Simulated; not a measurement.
# Sn2PbSe3: a trial structure relaxed, part 2 of 2

Where does this trial cell of Sn2PbSe3 go when cell and atoms are let free, and does the end survive a random kick?

DFT PBE, scalar-relativistic, plane waves, PAW. The steps go on from the part before.

## (5) Reference for the kick test

Input file input.yaml:

```yaml
crystal:
  lattice:
    - [4.3261174, 0.0, 0.0]
    - [0.0, -8.6522348, 0.0]
    - [-2.1630587, 2.1630587, -9.1750619]
  atoms:
    - { symbol: Sn, position: [0.167218, 0.583609, 0.334436] }
    - { symbol: Sn, position: [0.167218, 0.083609, 0.334436] }
    - { symbol: Sn, position: [0.832782, 0.916391, 0.665564] }
    - { symbol: Sn, position: [0.832782, 0.416391, 0.665564] }
    - { symbol: Pb, position: [0.5, 0.75, 0.0] }
    - { symbol: Pb, position: [0.5, 0.25, 0.0] }
    - { symbol: Se, position: [0.0, 0.0, 0.0] }
    - { symbol: Se, position: [0.0, 0.5, 0.0] }
    - { symbol: Se, position: [0.330525, 0.6652625, 0.66105] }
    - { symbol: Se, position: [0.330525, 0.1652625, 0.66105] }
    - { symbol: Se, position: [0.669475, 0.8347375, 0.33895] }
    - { symbol: Se, position: [0.669475, 0.3347375, 0.33895] }
basis:
  ecutwfc: 420
kpoints:
  mp_grid: { grid: [6, 4, 6] }
hamiltonian:
  xc: pbe
scf:
  occupations: { method: gaussian, width: 0.2 }
  lower_state_search: "off"
output:
  forces: true
  stress: true
  eigenvalues: true
```

On the command line:

```bash
> dft run input.yaml --threads 4 --pin off --max-ram 8192MiB --backend cpu --events-out ev --progress --plain --runs-dir out
```

Log (excerpt; [...] marks lines left out):

```text
[...]
SCF converged after 9 iterations
Free energy (F): -80729.839328 eV
[...]
E sigma→0 (E₀):  -80729.833313 eV
Entropy (-TS):   -0.012032 eV (-1.003 meV/atom)
Fermi energy:    8.827828 eV
[...]
--- Forces (eV/Å), atoms counted from 1 ---
  atom   1  Sn    -0.00000000     0.00006188     0.00081732
  atom   2  Sn    -0.00000000     0.00006188     0.00081732
  atom   3  Sn     0.00000000    -0.00006188    -0.00081732
  atom   4  Sn     0.00000000    -0.00006188    -0.00081732
  atom   5  Pb     0.00000000     0.00000000     0.00000000
  atom   6  Pb     0.00000000     0.00000000     0.00000000
  atom   7  Se    -0.00000000     0.00000000    -0.00000000
  atom   8  Se    -0.00000000     0.00000000    -0.00000000
[...]
--- Stress (GPa, compression-positive) ---
       -0.069100       0.000000       0.000000
        0.000000      -0.061993      -0.000123
        0.000000      -0.000123      -0.052630
  P = ⅓ Tr σ = -0.0612 GPa (-0.612 kbar)
--- Band table (eV; the first three rows and the last of 47) ---
[...]
```

It took 11 s on 4 threads of AMD EPYC 9R45 (Zen 5), shared host; peak memory 1.9 GiB.

The cell holds 12 atoms, 2 times the relaxed one.

## (6) Kicked and relaxed without symmetry

Atoms are moved at random (σ = 0.15 Å a coordinate) and the cell is strained at random (σ = 1.5 % a component).

Input file input.yaml:

```yaml
crystal:
  lattice:
    - [4.4886061641, 0.0740913154, 0.0171404525]
    - [-0.1481826309, -8.8635706144, 0.0141320106]
    - [-2.2436098157, 2.1938329591, -9.0542917739]
  atoms:
    - { symbol: Sn, position: [0.1602248449, 0.5928671869, 0.330409798] }
    - { symbol: Sn, position: [0.1927917719, 0.075142946, 0.3450319417] }
    - { symbol: Sn, position: [0.8515319162, 0.9210887936, 0.6695830335] }
    - { symbol: Sn, position: [0.7994018252, 0.4169456929, 0.639050475] }
    - { symbol: Pb, position: [0.5320037924, 0.7472839877, -0.0028092128] }
    - { symbol: Pb, position: [0.5178833627, 0.2828933958, 0.0009715605] }
    - { symbol: Se, position: [-0.0162368929, 0.0094218384, 0.0131018588] }
    - { symbol: Se, position: [-0.0030294745, 0.4814091192, -0.0006912344] }
    - { symbol: Se, position: [0.329018174, 0.6756865485, 0.6633287908] }
    - { symbol: Se, position: [0.3068629087, 0.1751212338, 0.6571878749] }
    - { symbol: Se, position: [0.6704753537, 0.8152055523, 0.3418925949] }
    - { symbol: Se, position: [0.6590724176, 0.3069337049, 0.3429425192] }
basis:
  ecutwfc: 420
kpoints:
  mp_grid: { grid: [6, 4, 6] }
hamiltonian:
  xc: pbe
scf:
  occupations: { method: gaussian, width: 0.2 }
  lower_state_search: "off"
output:
  forces: true
  stress: true
  eigenvalues: true
relax:
  adjacent_minimum: "off"
  f_tol: 0.025
  max_steps: 60
  cell: { stress_tol: 0.25 }
```

On the command line:

```bash
> dft run input.yaml --threads 4 --pin off --max-ram 8192MiB --backend cpu --events-out ev --progress --plain --runs-dir out
```

Log:

```text
Warning: RAYON_NUM_THREADS=4 ignored (pool sized by the plan → 4); use --threads N
[... 10 set-up lines as earlier in the session ...]
Crystal: 12 atoms, lattice volume = 359.638 Å³
Basis set: ecut = 420 eV, 7037 PW (Γ), exchange–correlation on 64×120×144 points (8 copies of the dense FFT grid, shifted against one another)
Bands: 108, of which v1, the nominal top of the filled ones, is band 90 counted from 1 (89 counted from 0)
Symmetry: 1 space group operations
Space group: P1 (ITA 1), of the structure as read, at distance tolerance 7.1e-5 Å
k-points: 76 of 144 (time reversal used)
[... 10 set-up lines as earlier in the session ...]
SCF iter   1: F=—  HF=-80729.195946 eV  |F-HF|=—  |Δ(HF+E_count)|=         —  Δρ=1.02e-3  dr2=8.44e-3  ethr=1.77e-3  ⟨swp⟩=6.6  Hψ=30815  notcnv=0
preconditioner: auto → Resta (q_TF=auto, 2.431 Å⁻¹)  ε∞=2.9  [insulator: Δε(μ)=0.224 eV  Ē_g=15.694 eV  σ=0.200 eV  W_gap=0.57  n_scr=86 (ndim 8)  ℏωp=21.4 eV  f_vac=0.028  D(μ)=0.31/eV (n_scr^D=0)  ε∞_Penn≈2.9]
SCF iter   2: F=—  HF=-80729.190576 eV  |F-HF|=—  |Δ(HF+E_count)|=   5.37e-3  Δρ=6.40e-4  dr2=1.44e-3  ethr=4.69e-6  ⟨swp⟩=2.0  Hψ=16059  notcnv=0
SCF iter   3: F=—  HF=-80729.190621 eV  |F-HF|=—  |Δ(HF+E_count)|=   4.51e-5  Δρ=2.94e-4  dr2=3.25e-4  ethr=7.99e-7  ⟨swp⟩=2.5  Hψ=13098  notcnv=0
SCF iter   4: F=—  HF=-80729.190754 eV  |F-HF|=—  |Δ(HF+E_count)|=   1.33e-4  Δρ=6.94e-5  dr2=3.08e-5  ethr=1.81e-7  ⟨swp⟩=2.0  Hψ=9670  notcnv=0
SCF iter   5: F=—  HF=-80729.190836 eV  |F-HF|=—  |Δ(HF+E_count)|=   8.18e-5  Δρ=3.35e-5  dr2=1.10e-5  ethr=1.71e-8  ⟨swp⟩=2.0  Hψ=13857  notcnv=0
SCF iter   6: F=—  HF=-80729.190837 eV  |F-HF|=—  |Δ(HF+E_count)|=   9.23e-7  Δρ=1.05e-5  dr2=6.89e-7  ethr=6.11e-9  ⟨swp⟩=2.0  Hψ=13851  notcnv=0
SCF iter   7: F=—  HF=-80729.190838 eV  |F-HF|=—  |Δ(HF+E_count)|=   4.87e-7  Δρ=4.73e-6  dr2=1.83e-7  ethr=3.83e-10  ⟨swp⟩=2.0  Hψ=13103  notcnv=0
SCF iter   8: F=-80729.190838 eV  HF=-80729.190838 eV  |F-HF|=7.87e-9  |Δ(HF+E_count)|=   8.02e-8  Δρ=1.40e-6  dr2=9.57e-9  ethr=5.56e-11  ⟨swp⟩=8.9  Hψ=40121  notcnv=0
SCF 1 converged in 8 iterations: F = -80729.190838 eV  dr2 = 9.57e-9
relax step   1: F+E_penalty+E_count = -80729.19083780 eV  Δ(F+E_penalty+E_count) = +0.000e0 eV  max|allowed force component| = 1.079e0 eV/Å  Δτ_max = 0.0000 Å  P = -0.701 GPa  Ω = 359.638 Å³  (8 SCF iters, dr2 threshold 1.00e-7 eV, accepted)
[... 17 lines left out ...]
relax step   2: F+E_penalty+E_count = -80729.71448679 eV  Δ(F+E_penalty+E_count) = -5.236e-1 eV  max|allowed force component| = 3.645e-1 eV/Å  Δτ_max = 0.1949 Å  P = -0.268 GPa  Ω = 349.559 Å³  energy of the carried Pulay correction = +1.195e-3 eV  (10 SCF iters, dr2 threshold 1.20e-6 eV, accepted)
[... 14 lines left out ...]
relax step   3: F+E_penalty+E_count = -80729.84443568 eV  Δ(F+E_penalty+E_count) = -1.299e-1 eV  max|allowed force component| = 6.621e-2 eV/Å  Δτ_max = 0.1925 Å  P = +0.073 GPa  Ω = 346.113 Å³  energy of the carried Pulay correction = +1.612e-3 eV  (9 SCF iters, dr2 threshold 1.20e-6 eV, accepted)
[... 14 lines left out ...]
relax step   4: F+E_penalty+E_count = -80729.85265184 eV  Δ(F+E_penalty+E_count) = -8.216e-3 eV  max|allowed force component| = 2.010e-2 eV/Å  Δτ_max = 0.0562 Å  P = -0.000 GPa  Ω = 345.608 Å³  energy of the carried Pulay correction = +1.673e-3 eV  (9 SCF iters, dr2 threshold 2.74e-7 eV, accepted)
[... 11 lines left out ...]
relax step   5: F+E_penalty+E_count = -80729.85121351 eV  Δ(F+E_penalty+E_count) = +1.438e-3 eV  max|allowed force component| = 2.009e-2 eV/Å  Δτ_max = 0.0000 Å  P = -0.002 GPa  Ω = 345.608 Å³  stress off target by 8.41e-2 GPa  SCF on the basis re-selected at this cell (its energy is not comparable with the rows above)  (6 SCF iters)
basis re-selected at this cell: Δ(F+E_penalty+E_count) = +1.438e-3 eV, ΔP = -0.002 GPa vs the last step (what re-selecting the basis moved, of the pressure what is left beyond the Pulay correction that the steps carried, after the strain that the cell walked since its last selection, with what the two solves' SCF thresholds leave and, on support functions, any second-order correction that the steps lacked; it is no measure of the basis error at this ecutwfc). The dense FFT grid was sized anew with the basis: this SCF ran on 30×60×72 points, the steps before it on 32×60×72, so part of this shift can come from that change (see relax.cell in the input reference). This SCF's stress stands 8.41e-2 GPa from its target on what of the cell is left free (relax.cell.stress_tol is 2.50e-1 GPa) and its largest allowed force component is 2.01e-2 eV/Å (relax.f_tol is 2.50e-2 eV/Å): within both
SCF converged after 6 iterations
Free energy (F): -80729.851214 eV
Harris-Foulkes:  -80729.851214 eV  (|F-HF|=8.44e-10)
Internal energy: -80729.843507 eV  (E = F + TS)
E sigma→0 (E₀):  -80729.847360 eV
Entropy (-TS):   -0.007707 eV (-0.642 meV/atom)
Fermi energy:    8.740376 eV
--- Per-component energies (eV) ---
  E_band       = -2840.370208
  E_kinetic    = 2020.683809
  E_local      = -20778.629748  (includes V_loc(G=0)·N_el)
  E_nonlocal   = -3006.223569
  E_hartree    = 10454.339430
  E_xc         = -2599.816881
  E_vxc        = -1239.350026  (∫ρ·V_xc dr)
  E_paw        = -48805.013348  (= ΣΔE_a)
  E_vpaw       = -745.526452  (= ΣTr[D̂ρ^β])
  E_aug_tail   = -0.003328  (compensation charges beyond the density's cutoff)
  E_ewald      = -18015.179871
  E_smearing   = -0.007707  (= −TS)
  E_closure    = -0.000000  (closes the sum)
  Σ components = -80729.851214   (vs F -80729.851214, Δ=0.00e0)
--- Forces (eV/Å), atoms counted from 1 ---
  atom   1  Sn     0.01222013     0.00472843     0.02009047
  atom   2  Sn     0.01092811    -0.01170089     0.01451067
  atom   3  Sn     0.01426881    -0.00643102     0.00817652
  atom   4  Sn     0.00889766    -0.00398106    -0.00832527
  atom   5  Pb     0.00349497     0.01421217     0.00083077
  atom   6  Pb     0.00280510    -0.00283092    -0.00532430
  atom   7  Se    -0.01056225     0.00731400     0.00457273
  atom   8  Se    -0.01149736    -0.00162368    -0.00320048
  atom   9  Se    -0.01513175    -0.00635936    -0.01638866
  atom  10  Se    -0.00589848     0.01082817    -0.01574505
  atom  11  Se    -0.00186967    -0.00003136    -0.00014879
  atom  12  Se    -0.00765526    -0.00412429     0.00093629
  max |Σ_I F_I| component: 1.51e-5 eV/Å
--- Stress (GPa, compression-positive) ---
        0.030582       0.024898      -0.022528
        0.024898      -0.078726      -0.005642
       -0.022528      -0.005642       0.041748
  P = ⅓ Tr σ = -0.0021 GPa (-0.021 kbar)
--- Band table (eV; the first three rows and the last of 76) ---
  k-point 0: bands = ["-38.9670", "-38.9662", "-38.9631", "-38.9625", "-38.9618", "-38.9611", "-38.9591", "-38.9584", "-38.9575", "-38.9554", "-38.9437", "-38.9431", "-38.9426", "-38.9422", "-38.9374", "-38.9374", "-38.9352", "-38.9351", "-38.9342", "-38.9340", "-38.8558", "-38.8518", "-38.8510", "-38.8489", "-38.8458", "-38.8449", "-38.8443", "-38.8435", "-38.8395", "-38.8371", "-13.0118", "-13.0050", "-13.0017", "-13.0017", "-12.9977", "-12.9971", "-12.9945", "-12.9943", "-12.9937", "-12.9930", "-12.9923", "-12.9912", "-12.9902", "-12.9880", "-12.9843", "-12.9839", "-12.9819", "-12.9809", "-12.9802", "-12.9797", "-8.5110", "-8.4861", "-8.4728", "-8.4708", "-8.4542", "-8.4488", "-8.4430", "-8.4424", "-8.4411", "-8.4386", "-5.0357", "-4.2356", "-4.1900", "-4.1856", "-4.1585", "-4.1151", "-0.1364", "0.9771", "1.1081", "1.1830", "2.0124", "3.1455", "5.1574", "5.2585", "5.2919", "5.3056", "5.4213", "5.5284", "5.6038", "5.7841", "6.5294", "6.5472", "6.5632", "6.6067", "6.6520", "6.7467", "6.8644", "7.7863", "8.0640", "8.6188", "8.8918", "9.5228", "9.5340", "10.0037", "10.0619", "10.3387", "10.4144", "11.8522", "12.0424", "12.1742", "12.2674", "12.2812", "12.2905", "12.7165", "12.7428", "12.8454", "13.2641", "13.3991"]
[... 3 lines left out ...]
--- Relaxed structure (4 steps of the walk, 4 accepted, 1 SCFs on fresh bases) ---
  F+E_penalty+E_count = -80729.85121351 eV   max|allowed force component| = 2.009e-2 eV/Å   (the final SCF, on the basis selected at the relaxed cell)
  cell:  # Å, volume = 345.6079 Å³
    - [4.344356632630292, -0.003344532162677996, 0.02203902255293037]
    - [0.00608654176654651, -8.653917686556204, 0.0033729082846478704]
    - [-2.2182565558998975, 2.1693367054419253, -9.204846199477414]
  atoms:
    - { symbol: Sn, position: [0.1821729895820129, 0.5835307898124974, 0.3299554974940829] }
    - { symbol: Sn, position: [0.18241374685709494, 0.08302078638759235, 0.33014513640563903] }
    - { symbol: Sn, position: [0.8469864633792207, 0.9155031817520706, 0.6612101016754878] }
    - { symbol: Sn, position: [0.8467711712193413, 0.41548500624420015, 0.6601034778270928] }
    - { symbol: Pb, position: [0.5065545441892169, 0.7503435799459675, -0.005048046781543652] }
    - { symbol: Pb, position: [0.5064016504190321, 0.25009238863150673, -0.005432540909773224] }
    - { symbol: Se, position: [0.00316452103914811, 0.002505807875941447, 0.007944612495956823] }
    - { symbol: Se, position: [0.003092285070679912, 0.5022838501136562, 0.007755136648984202] }
    - { symbol: Se, position: [0.3102841833871695, 0.6646301058517954, 0.6643662650278803] }
    - { symbol: Se, position: [0.30943986665031203, 0.16492278027657248, 0.6641734856189168] }
    - { symbol: Se, position: [0.6513769534090907, 0.8339395992655455, 0.3425929743167105] }
    - { symbol: Se, position: [0.6513416246976801, 0.33374212384265445, 0.34223390028056444] }
```

It took 3.3 min on 4 threads of AMD EPYC 9R45 (Zen 5), shared host; peak memory 2.4 GiB.

Relaxation path:

| step | energy from step 1 (eV/cell) | largest force component (eV/Å) | pressure (GPa) | volume (Å³) |
| --- | --- | --- | --- | --- |
| 1 | 0.0000 | 1.0788 | -0.70 | 359.64 |
| 2 | -0.5236 | 0.3645 | -0.27 | 349.56 |
| 3 | -0.6536 | 0.0662 | 0.07 | 346.11 |
| 4 | -0.6618 | 0.0201 | 0.00 | 345.61 |
| 5 | -0.6604 | 0.0201 | 0.00 | 345.61 |

Step 1 is the start. Step 5 repeats the geometry before it on a plane-wave basis chosen anew for that cell, so its energy need not be comparable with the rows above.

|  | before | after | change |
| --- | --- | --- | --- |
| a (Å) | 4.489 | 4.344 | -3.2 % |
| b (Å) | 8.865 | 8.654 | -2.4 % |
| c (Å) | 9.583 | 9.714 | +1.4 % |
| α (°) | 103.09 | 102.94 | -0.2 % |
| β (°) | 103.53 | 103.49 | 0.0 % |
| γ (°) | 91.90 | 89.92 | -2.2 % |
| volume (Å³/atom) | 29.97 | 28.80 | -3.9 % |
| shortest distance (Å) | 2.696 | 2.925 | +8.5 % |
| space group (0.01 Å) | P1 | P1 | same |

Against the unmoved cell on the same mesh the energy changed by -1.2 meV/atom and the volume by +0.6 %. At a tolerance of 0.1 Å, which suits this loose relaxation, its space group is Cm.

## (7) Outcome

This closing draws on all 2 parts.

| quantity | value |
| --- | --- |
| symmetry at the end (tolerance 0.02 Å) | space group I4/mmm (No. 139) |
| conventional cell | a = 4.326 Å, b = 4.326 Å, c = 18.350 Å, α = 90.00°, β = 90.00°, γ = 90.00° |
| volume | 28.62 Å³/atom |
| energy over the elements, grey Sn | -0.47 eV/atom |
| gap on the mesh | 0.15 eV |

In words: The space group I4/mmm (No. 139) is kept, at nearly the size of the first guess. A negative formation energy is needed for stability but isn't enough; other structures and compounds were not set against it here. The kick test gives no clear verdict at this accuracy. Spin-orbit coupling is left out, which matters for the bands of Pb.
